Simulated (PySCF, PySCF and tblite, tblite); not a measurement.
# tetrahydrofuran-3-carboxylic acid (C5H8O3): a scan of pseudorotation, part 3 of 4

PySCF and tblite. Atoms count from 0. The steps go on from the part before.

## (13) Shieldings, coordinate held at 324.1: BP86/pcSseg-1

What the job is given:

```
{"job": {"kind": "nmr", "xc": "BP86", "basis": "pcSseg-1", "every": 2, "pop": false}, "charge": 0, "multiplicity": 1}
O      1.519515    -1.643195     0.414392
C      1.480575    -0.447779     0.316393
O      2.554709     0.283900    -0.006054
C      0.265101     0.426864     0.545423
C     -0.975134    -0.409760     0.861622
C     -1.542715    -0.641543    -0.537422
O     -1.317836     0.565117    -1.240303
C     -0.139490     1.171635    -0.749187
H      3.323996    -0.290326    -0.150569
H      0.521339     1.134329     1.335801
H     -0.720905    -1.340530     1.362645
H     -1.675216     0.161291     1.470070
H     -1.013420    -1.472269    -1.025705
H     -2.615105    -0.838179    -0.552677
H      0.655007     1.119776    -1.503768
H     -0.360827     2.225051    -0.553540
```

The program printed:

```text
coarse grid: 13648 points
cycle   1  E = -420.6261298860  dE =  1.223e+00  |g| = 1.170e+00  |ddm| = 3.601e+00
cycle   2  E = -419.6395537946  dE =  9.866e-01  |g| = 2.509e+00  |ddm| = 3.188e+00
cycle   3  E = -420.8033641937  dE = -1.164e+00  |g| = 6.052e-01  |ddm| = 2.601e+00
cycle   4  E = -420.8715316459  dE = -6.817e-02  |g| = 1.685e-01  |ddm| = 4.940e-01
cycle   5  E = -420.8754420411  dE = -3.910e-03  |g| = 6.756e-02  |ddm| = 1.347e-01
cycle   6  E = -420.8764041179  dE = -9.621e-04  |g| = 1.936e-02  |ddm| = 6.931e-02
cycle   7  E = -420.8764748935  dE = -7.078e-05  |g| = 5.294e-03  |ddm| = 1.804e-02
cycle   8  E = -420.8764799640  dE = -5.071e-06  |g| = 1.791e-03  |ddm| = 4.904e-03
final grid: 132640 points
cycle   9  E = -420.9900954302  dE = -5.306e-05  |g| = 1.325e-02  |ddm| = 3.255e-02
cycle  10  E = -420.9899576501  dE =  1.378e-04  |g| = 3.020e-02  |ddm| = 2.944e-02
cycle  11  E = -420.9901222324  dE = -1.646e-04  |g| = 4.884e-03  |ddm| = 2.256e-02
cycle  12  E = -420.9901267867  dE = -4.554e-06  |g| = 7.043e-04  |ddm| = 3.383e-03
cycle  13  E = -420.9901269117  dE = -1.249e-07  |g| = 3.000e-04  |ddm| = 8.053e-04
cycle  14  E = -420.9901268832  dE =  2.849e-08  |g| = 4.135e-05  |ddm| = 3.143e-04
cycle  15  E = -420.9901269327  dE = -4.959e-08  |g| = 1.643e-05  |ddm| = 4.272e-05
cycle  16  E = -420.9901268835  dE =  4.926e-08  |g| = 5.007e-06  |ddm| = 1.445e-05
cycle  17  E = -420.9901268835  dE = -3.524e-12  |g| = 7.704e-07  |ddm| = 4.002e-06
converged SCF energy = -420.9901268835

GIAO shielding tensors (ppm)
atom      isotropic    diamagn.    paramagn.     s11        s22        s33       span
  0 O      -89.722     403.485    -493.206   -324.152   -215.528    270.516    594.668
  1 C        5.207     251.020    -245.812    -92.804     41.614     66.812    159.617
  2 O      117.096     391.099    -274.003    -25.727    138.443    238.572    264.300
  3 C      134.632     253.123    -118.490    109.698    137.311    156.889     47.191
  4 C      148.626     249.425    -100.799    127.054    156.179    162.644     35.590
  5 C      106.878     247.016    -140.137     62.496     98.528    159.611     97.115
  6 O      269.572     395.856    -126.284    175.426    250.556    382.735    207.309
  7 C      103.341     244.993    -141.652     58.603     94.061    157.360     98.757
  8 H       25.724      30.043      -4.319     19.951     23.345     33.876     13.925
  9 H       28.560      31.433      -2.873     24.742     27.288     33.649      8.907
 10 H       29.156      30.978      -1.822     24.934     27.748     34.785      9.852
 11 H       29.912      30.484      -0.572     25.125     27.439     37.172     12.048
 12 H       27.791      30.626      -2.835     23.316     26.785     33.272      9.956
 13 H       27.431      28.555      -1.124     23.044     26.239     33.011      9.967
 14 H       27.212      29.903      -2.690     22.306     27.530     31.801      9.495
 15 H       27.031      29.535      -2.504     22.157     26.293     32.643     10.487
```

Run time: 27 s. Hardware: 1 thread of Intel Xeon 6975P-C, shared host; peak memory 0.65 GiB.

In short: HOMO -5.74 eV, LUMO -1.17 eV; dipole 1.74 D.

## (14) Couplings, coordinate held at 0.1: B3LYP/6-31G*+pcJ-1

What the job is given:

```
{"job": {"kind": "j", "xc": "B3LYP", "basis": {"default": "6-31G*", "H": "pcJ-1"}, "nuclei": ["H"], "every": 4, "pop": false}, "charge": 0, "multiplicity": 1}
O      1.696862    -1.562418     0.513571
C      1.559630    -0.375228     0.404790
O      2.583397     0.448158     0.145980
C      0.261078     0.389445     0.525302
C     -0.940005    -0.519789     0.815930
C     -1.697324    -0.511770    -0.516965
O     -1.458646     0.765537    -1.067902
C     -0.106241     1.059184    -0.828806
H      3.409400    -0.054189     0.055556
H      0.398554     1.148531     1.296941
H     -0.618770    -1.520625     1.096976
H     -1.557305    -0.100837     1.608510
H     -1.303983    -1.292247    -1.184002
H     -2.774973    -0.632760    -0.413629
H      0.522669     0.647693    -1.632553
H      0.006586     2.143104    -0.813123
```

The program printed:

```text
coarse grid: 13648 points
cycle   1  E = -420.8610924905  dE =  1.391e+00  |g| = 1.101e+00  |ddm| = 3.628e+00
cycle   2  E = -420.3513495510  dE =  5.097e-01  |g| = 1.968e+00  |ddm| = 2.471e+00
cycle   3  E = -421.0675934262  dE = -7.162e-01  |g| = 3.569e-01  |ddm| = 1.807e+00
cycle   4  E = -421.0913654272  dE = -2.377e-02  |g| = 1.035e-01  |ddm| = 3.351e-01
cycle   5  E = -421.0931150640  dE = -1.750e-03  |g| = 3.098e-02  |ddm| = 8.591e-02
cycle   6  E = -421.0933291242  dE = -2.141e-04  |g| = 7.774e-03  |ddm| = 3.455e-02
cycle   7  E = -421.0933411793  dE = -1.206e-05  |g| = 1.962e-03  |ddm| = 7.291e-03
cycle   8  E = -421.0933419017  dE = -7.224e-07  |g| = 6.186e-04  |ddm| = 1.869e-03
final grid: 132640 points
cycle   9  E = -421.0257117910  dE = -4.325e-05  |g| = 6.432e-03  |ddm| = 2.677e-02
cycle  10  E = -421.0257018320  dE =  9.959e-06  |g| = 9.456e-03  |ddm| = 1.326e-02
cycle  11  E = -421.0257211829  dE = -1.935e-05  |g| = 1.804e-03  |ddm| = 8.292e-03
cycle  12  E = -421.0257217948  dE = -6.119e-07  |g| = 3.666e-04  |ddm| = 1.614e-03
cycle  13  E = -421.0257218154  dE = -2.060e-08  |g| = 1.745e-04  |ddm| = 3.752e-04
cycle  14  E = -421.0257218209  dE = -5.483e-09  |g| = 3.588e-05  |ddm| = 1.523e-04
cycle  15  E = -421.0257218211  dE = -2.434e-10  |g| = 8.431e-06  |ddm| = 3.826e-05
converged SCF energy = -421.0257218211

Indirect spin-spin couplings (Hz)
  i      j    bonds     total        FC       PSO       DSO        SD
  8 H    9 H    4     -1.048    -0.248     1.647    -2.447         -
  8 H   10 H    5     -0.364     0.118     0.914    -1.396         -
  8 H   12 H    6     -0.303    -0.014     0.572    -0.862         -
  8 H   13 H    6     -0.240     0.198     0.963    -1.401         -
  8 H   14 H    5     -0.251     0.042     0.614    -0.906         -
  8 H   15 H    5     -0.313     0.194     1.123    -1.630         -
  9 H   10 H    3      1.574     2.029     1.035    -1.490         -
  9 H   11 H    3     12.322    12.003    -0.493     0.812         -
  9 H   12 H    4     -1.068    -0.478     1.376    -1.966         -
  9 H   14 H    3      7.216     7.822     1.345    -1.951         -
  9 H   15 H    3     11.597    11.225    -0.458     0.829         -
 10 H   11 H    2    -12.847   -12.553     1.733    -2.027         -
 10 H   12 H    3      6.752     6.493    -0.327     0.587         -
 10 H   13 H    3      0.284     0.638     0.814    -1.167         -
 10 H   14 H    4     -0.669    -0.350     0.700    -1.019         -
 10 H   15 H    4     -1.135    -0.514     1.414    -2.034         -
 11 H   12 H    3     10.949    11.791     1.660    -2.502         -
 11 H   13 H    3      8.626     8.499    -0.106     0.233         -
 11 H   14 H    4     -0.952    -0.339     1.425    -2.038         -
 11 H   15 H    4     -0.442    -0.118     0.674    -0.997         -
 12 H   13 H    2     -9.071    -8.660     1.669    -2.080         -
 12 H   14 H    4      0.375     0.093    -0.694     0.976         -
 12 H   15 H    4     -1.505    -0.796     1.430    -2.138         -
 13 H   14 H    4     -1.477    -0.803     1.367    -2.041         -
 13 H   15 H    4     -0.432     0.211     1.424    -2.067         -
 14 H   15 H    2     -9.770    -9.482     1.466    -1.754         -
```

Run time: 21 s. Hardware: 1 thread of Intel Xeon 6975P-C, shared host; peak memory 0.9 GiB.

Key values: HOMO -6.99 eV, LUMO 0.16 eV; dipole 1.37 D.

## (15) Couplings, coordinate held at 71.9: B3LYP/6-31G*+pcJ-1

What the job is given:

```
{"job": {"kind": "j", "xc": "B3LYP", "basis": {"default": "6-31G*", "H": "pcJ-1"}, "nuclei": ["H"], "every": 4, "pop": false}, "charge": 0, "multiplicity": 1}
O      2.061413    -1.274025     0.115187
C      1.702772    -0.168659     0.418014
O      2.547255     0.772135     0.853616
C      0.290885     0.347996     0.332423
C     -0.768097    -0.719741     0.619459
C     -1.957838    -0.281562    -0.249443
O     -1.484272     0.705742    -1.154367
C     -0.080119     0.721261    -1.116378
H      3.456650     0.432449     0.877168
H      0.183025     1.220291     0.979389
H     -0.385396    -1.688673     0.297579
H     -1.028796    -0.775542     1.673563
H     -2.377107    -1.126123    -0.808335
H     -2.756899     0.175076     0.342575
H      0.339096    -0.026705    -1.806569
H      0.255683     1.716426    -1.410163
```

The program printed:

```text
coarse grid: 13648 points
cycle   1  E = -420.8607293016  dE =  1.390e+00  |g| = 1.104e+00  |ddm| = 3.633e+00
cycle   2  E = -420.3512140224  dE =  5.095e-01  |g| = 1.971e+00  |ddm| = 2.423e+00
cycle   3  E = -421.0679957817  dE = -7.168e-01  |g| = 3.569e-01  |ddm| = 1.759e+00
cycle   4  E = -421.0916759022  dE = -2.368e-02  |g| = 1.058e-01  |ddm| = 3.342e-01
cycle   5  E = -421.0935094880  dE = -1.834e-03  |g| = 3.167e-02  |ddm| = 8.858e-02
cycle   6  E = -421.0937342898  dE = -2.248e-04  |g| = 7.720e-03  |ddm| = 3.517e-02
cycle   7  E = -421.0937461194  dE = -1.183e-05  |g| = 2.006e-03  |ddm| = 7.284e-03
cycle   8  E = -421.0937468857  dE = -7.663e-07  |g| = 6.065e-04  |ddm| = 1.871e-03
final grid: 132640 points
cycle   9  E = -421.0256808589  dE = -4.004e-05  |g| = 6.537e-03  |ddm| = 2.336e-02
cycle  10  E = -421.0256694271  dE =  1.143e-05  |g| = 9.887e-03  |ddm| = 1.340e-02
cycle  11  E = -421.0256905433  dE = -2.112e-05  |g| = 1.886e-03  |ddm| = 8.539e-03
cycle  12  E = -421.0256912134  dE = -6.701e-07  |g| = 3.994e-04  |ddm| = 1.668e-03
cycle  13  E = -421.0256912397  dE = -2.628e-08  |g| = 1.641e-04  |ddm| = 3.975e-04
cycle  14  E = -421.0256912445  dE = -4.789e-09  |g| = 3.901e-05  |ddm| = 1.468e-04
cycle  15  E = -421.0256912447  dE = -2.865e-10  |g| = 9.487e-06  |ddm| = 4.017e-05
converged SCF energy = -421.0256912447

Indirect spin-spin couplings (Hz)
  i      j    bonds     total        FC       PSO       DSO        SD
  8 H   10 H    5     -0.516    -0.043     0.913    -1.386         -
  8 H   11 H    5     -0.529    -0.094     0.910    -1.345         -
  8 H   12 H    6     -0.315     0.070     0.862    -1.247         -
  8 H   13 H    6     -0.395     0.003     0.896    -1.294         -
  8 H   14 H    5     -0.334     0.025     0.747    -1.105         -
  8 H   15 H    5     -0.383    -0.002     0.814    -1.195         -
  9 H   10 H    3     11.414    12.159     1.629    -2.374         -
  9 H   11 H    3      8.598     8.395    -0.241     0.444         -
  9 H   12 H    4     -0.973    -0.376     1.345    -1.942         -
  9 H   13 H    4     -0.166    -0.174    -0.032     0.040         -
  9 H   14 H    3     10.193    10.981     1.630    -2.418         -
  9 H   15 H    3      7.452     7.215    -0.232     0.468         -
 10 H   11 H    2    -13.210   -12.953     1.683    -1.940         -
 10 H   12 H    3     12.305    12.024    -0.427     0.708         -
 10 H   13 H    3      9.085     9.832     1.474    -2.222         -
 10 H   14 H    4      0.234    -0.079    -0.697     1.010         -
 10 H   15 H    4     -0.940    -0.335     1.272    -1.876         -
 11 H   12 H    3      2.009     2.513     1.076    -1.580         -
 11 H   13 H    3      9.183     8.974    -0.237     0.446         -
 11 H   14 H    4     -0.878    -0.310     1.310    -1.878         -
 11 H   15 H    4      0.354     0.910     1.313    -1.869         -
 12 H   13 H    2     -8.743    -8.343     1.713    -2.113         -
 12 H   15 H    4     -1.280    -0.577     1.494    -2.196         -
 13 H   14 H    4     -0.839    -0.121     1.520    -2.238         -
 13 H   15 H    4     -1.175    -0.618     1.194    -1.752         -
 14 H   15 H    2     -8.239    -7.911     1.506    -1.833         -
```

Wall time 20 s (1 thread of Intel Xeon 6975P-C, shared host); peak memory 0.86 GiB.

This run: HOMO -6.87 eV, LUMO 0.12 eV; dipole 1.61 D.

## (16) Couplings, coordinate held at 144: B3LYP/6-31G*+pcJ-1

What the job is given:

```
{"job": {"kind": "j", "xc": "B3LYP", "basis": {"default": "6-31G*", "H": "pcJ-1"}, "nuclei": ["H"], "every": 4, "pop": false}, "charge": 0, "multiplicity": 1}
O      2.045865    -1.298344     0.094826
C      1.684625    -0.197891     0.408839
O      2.526784     0.735628     0.867621
C      0.271325     0.324100     0.324985
C     -0.776669    -0.750173     0.625431
C     -1.938249    -0.298320    -0.255462
O     -1.339487     0.179537    -1.441419
C     -0.075548     0.728536    -1.131307
H      3.435150     0.393240     0.896004
H      0.174751     1.184357     0.989472
H     -0.398800    -1.716467     0.288444
H     -1.039107    -0.806227     1.678962
H     -2.621452    -1.102934    -0.528611
H     -2.506339     0.506336     0.236556
H      0.647559     0.323162    -1.847178
H     -0.099857     1.820024    -1.236155
```

The program printed:

```text
coarse grid: 13648 points
cycle   1  E = -420.8579299502  dE =  1.392e+00  |g| = 1.107e+00  |ddm| = 3.629e+00
cycle   2  E = -420.3275091088  dE =  5.304e-01  |g| = 1.996e+00  |ddm| = 2.455e+00
cycle   3  E = -421.0664149974  dE = -7.389e-01  |g| = 3.640e-01  |ddm| = 1.800e+00
cycle   4  E = -421.0910923180  dE = -2.468e-02  |g| = 1.058e-01  |ddm| = 3.399e-01
cycle   5  E = -421.0929169327  dE = -1.825e-03  |g| = 3.148e-02  |ddm| = 8.687e-02
cycle   6  E = -421.0931393681  dE = -2.224e-04  |g| = 7.801e-03  |ddm| = 3.461e-02
cycle   7  E = -421.0931516461  dE = -1.228e-05  |g| = 1.922e-03  |ddm| = 7.434e-03
cycle   8  E = -421.0931523495  dE = -7.034e-07  |g| = 6.225e-04  |ddm| = 1.865e-03
final grid: 132640 points
cycle   9  E = -421.0249668145  dE = -4.016e-05  |g| = 6.512e-03  |ddm| = 2.561e-02
cycle  10  E = -421.0249557679  dE =  1.105e-05  |g| = 9.760e-03  |ddm| = 1.351e-02
cycle  11  E = -421.0249764753  dE = -2.071e-05  |g| = 1.899e-03  |ddm| = 8.556e-03
cycle  12  E = -421.0249771601  dE = -6.848e-07  |g| = 3.821e-04  |ddm| = 1.694e-03
cycle  13  E = -421.0249771839  dE = -2.385e-08  |g| = 1.612e-04  |ddm| = 3.833e-04
cycle  14  E = -421.0249771886  dE = -4.625e-09  |g| = 3.789e-05  |ddm| = 1.377e-04
cycle  15  E = -421.0249771888  dE = -2.683e-10  |g| = 9.399e-06  |ddm| = 3.776e-05
converged SCF energy = -421.0249771888

Indirect spin-spin couplings (Hz)
  i      j    bonds     total        FC       PSO       DSO        SD
  8 H   10 H    5     -0.498    -0.026     0.905    -1.376         -
  8 H   11 H    5     -0.522    -0.089     0.904    -1.337         -
  8 H   12 H    6     -0.183     0.217     0.897    -1.297         -
  8 H   13 H    6     -0.422    -0.025     0.900    -1.297         -
  8 H   14 H    5     -0.204     0.090     0.608    -0.903         -
  8 H   15 H    5     -0.359     0.073     0.943    -1.375         -
  9 H   10 H    3     11.511    12.253     1.624    -2.366         -
  9 H   11 H    3      8.154     7.949    -0.239     0.444         -
  9 H   12 H    4     -1.044    -0.464     1.242    -1.822         -
  9 H   14 H    3      7.940     8.590     1.385    -2.035         -
  9 H   15 H    3     12.018    11.618    -0.569     0.970         -
 10 H   11 H    2    -12.450   -12.166     1.700    -1.984         -
 10 H   12 H    3      8.047     7.929    -0.104     0.223         -
 10 H   13 H    3     12.192    13.053     1.691    -2.551         -
 10 H   15 H    4     -0.983    -0.364     1.379    -1.997         -
 11 H   12 H    3      0.007     0.332     0.762    -1.087         -
 11 H   13 H    3      4.745     4.631    -0.038     0.151         -
 11 H   14 H    4     -1.183    -0.587     1.376    -1.973         -
 11 H   15 H    4     -0.746    -0.271     1.135    -1.611         -
 12 H   13 H    2     -8.455    -8.035     1.700    -2.120         -
 12 H   14 H    4     -1.141    -0.599     1.153    -1.695         -
 12 H   15 H    4     -1.183    -0.477     1.506    -2.213         -
 13 H   14 H    4     -0.783    -0.070     1.519    -2.232         -
 14 H   15 H    2     -9.038    -8.739     1.512    -1.811         -
```

Wall time 20 s (1 thread of Intel Xeon 6975P-C, shared host); peak memory 0.86 GiB.

This run: HOMO -6.83 eV, LUMO 0.17 eV; dipole 2.21 D.

## (17) Couplings, coordinate held at 215.9: B3LYP/6-31G*+pcJ-1

What the job is given:

```
{"job": {"kind": "j", "xc": "B3LYP", "basis": {"default": "6-31G*", "H": "pcJ-1"}, "nuclei": ["H"], "every": 4, "pop": false}, "charge": 0, "multiplicity": 1}
O      1.715634    -1.564966     0.480508
C      1.585090    -0.377766     0.371457
O      2.614581     0.441332     0.118784
C      0.291686     0.398994     0.509009
C     -0.898599    -0.519919     0.809123
C     -1.688069    -0.548172    -0.516032
O     -0.866640     0.051150    -1.497657
C     -0.105465     1.029700    -0.843746
H      3.434321    -0.068860     0.020199
H      0.451368     1.170457     1.263615
H     -0.537184    -1.513788     1.070217
H     -1.507344    -0.138263     1.625613
H     -1.920901    -1.556760    -0.856841
H     -2.623969     0.021499    -0.417954
H      0.745199     1.285393    -1.475121
H     -0.707492     1.933147    -0.662021
```

The program printed:

```text
coarse grid: 13648 points
cycle   1  E = -420.8600758790  dE =  1.393e+00  |g| = 1.101e+00  |ddm| = 3.638e+00
cycle   2  E = -420.3356887204  dE =  5.244e-01  |g| = 1.981e+00  |ddm| = 2.473e+00
cycle   3  E = -421.0668913815  dE = -7.312e-01  |g| = 3.613e-01  |ddm| = 1.822e+00
cycle   4  E = -421.0912560466  dE = -2.436e-02  |g| = 1.038e-01  |ddm| = 3.382e-01
cycle   5  E = -421.0930156461  dE = -1.760e-03  |g| = 3.074e-02  |ddm| = 8.432e-02
cycle   6  E = -421.0932240122  dE = -2.084e-04  |g| = 8.068e-03  |ddm| = 3.323e-02
cycle   7  E = -421.0932370525  dE = -1.304e-05  |g| = 1.853e-03  |ddm| = 7.192e-03
cycle   8  E = -421.0932376848  dE = -6.323e-07  |g| = 6.706e-04  |ddm| = 1.897e-03
final grid: 132640 points
cycle   9  E = -421.0254739966  dE = -4.305e-05  |g| = 6.564e-03  |ddm| = 2.678e-02
cycle  10  E = -421.0254638414  dE =  1.016e-05  |g| = 9.574e-03  |ddm| = 1.341e-02
cycle  11  E = -421.0254837772  dE = -1.994e-05  |g| = 1.855e-03  |ddm| = 8.257e-03
cycle  12  E = -421.0254844267  dE = -6.495e-07  |g| = 3.534e-04  |ddm| = 1.640e-03
cycle  13  E = -421.0254844456  dE = -1.889e-08  |g| = 1.722e-04  |ddm| = 3.647e-04
cycle  14  E = -421.0254844510  dE = -5.395e-09  |g| = 3.482e-05  |ddm| = 1.494e-04
cycle  15  E = -421.0254844512  dE = -2.268e-10  |g| = 8.316e-06  |ddm| = 3.643e-05
converged SCF energy = -421.0254844512

Indirect spin-spin couplings (Hz)
  i      j    bonds     total        FC       PSO       DSO        SD
  8 H    9 H    4     -0.995    -0.192     1.659    -2.462         -
  8 H   10 H    5     -0.275     0.212     0.911    -1.398         -
  8 H   11 H    5     -0.152     0.368     1.137    -1.657         -
  8 H   12 H    6     -0.261     0.103     0.751    -1.115         -
  8 H   13 H    6     -0.409     0.048     1.020    -1.477         -
  8 H   14 H    5     -0.409    -0.050     0.747    -1.106         -
  8 H   15 H    5     -0.630    -0.046     1.282    -1.866         -
  9 H   10 H    3      1.923     2.381     1.049    -1.507         -
  9 H   11 H    3     10.804    10.547    -0.381     0.638         -
  9 H   12 H    4     -1.109    -0.501     1.397    -2.006         -
  9 H   13 H    4     -0.651    -0.369     0.661    -0.943         -
  9 H   14 H    3      0.602     0.834     0.704    -0.936         -
  9 H   15 H    3      8.034     7.713    -0.378     0.699         -
 10 H   11 H    2    -13.419   -13.147     1.705    -1.978         -
 10 H   12 H    3     11.061    10.779    -0.405     0.688         -
 10 H   13 H    3      7.615     8.297     1.389    -2.071         -
 10 H   14 H    4      0.311     0.837     1.144    -1.670         -
 10 H   15 H    4     -0.856    -0.274     1.371    -1.953         -
 11 H   12 H    3      2.729     3.289     1.159    -1.719         -
 11 H   13 H    3     10.668    10.394    -0.365     0.639         -
 11 H   14 H    4     -1.169    -0.559     1.351    -1.961         -
 11 H   15 H    4     -0.205    -0.170     0.056    -0.092         -
 12 H   13 H    2     -9.020    -8.612     1.688    -2.096         -
 12 H   14 H    4     -0.559     0.066     1.386    -2.011         -
 12 H   15 H    4     -1.446    -0.727     1.453    -2.173         -
 13 H   14 H    4     -1.480    -0.804     1.376    -2.052         -
 13 H   15 H    4      0.406     0.202    -0.550     0.754         -
 14 H   15 H    2     -9.551    -9.232     1.512    -1.831         -
```

Wall time 20 s (1 thread of Intel Xeon 6975P-C, shared host); peak memory 0.86 GiB.

Key values: HOMO -6.90 eV, LUMO 0.12 eV; dipole 1.98 D.

(Part 3 of 4 ends here.)
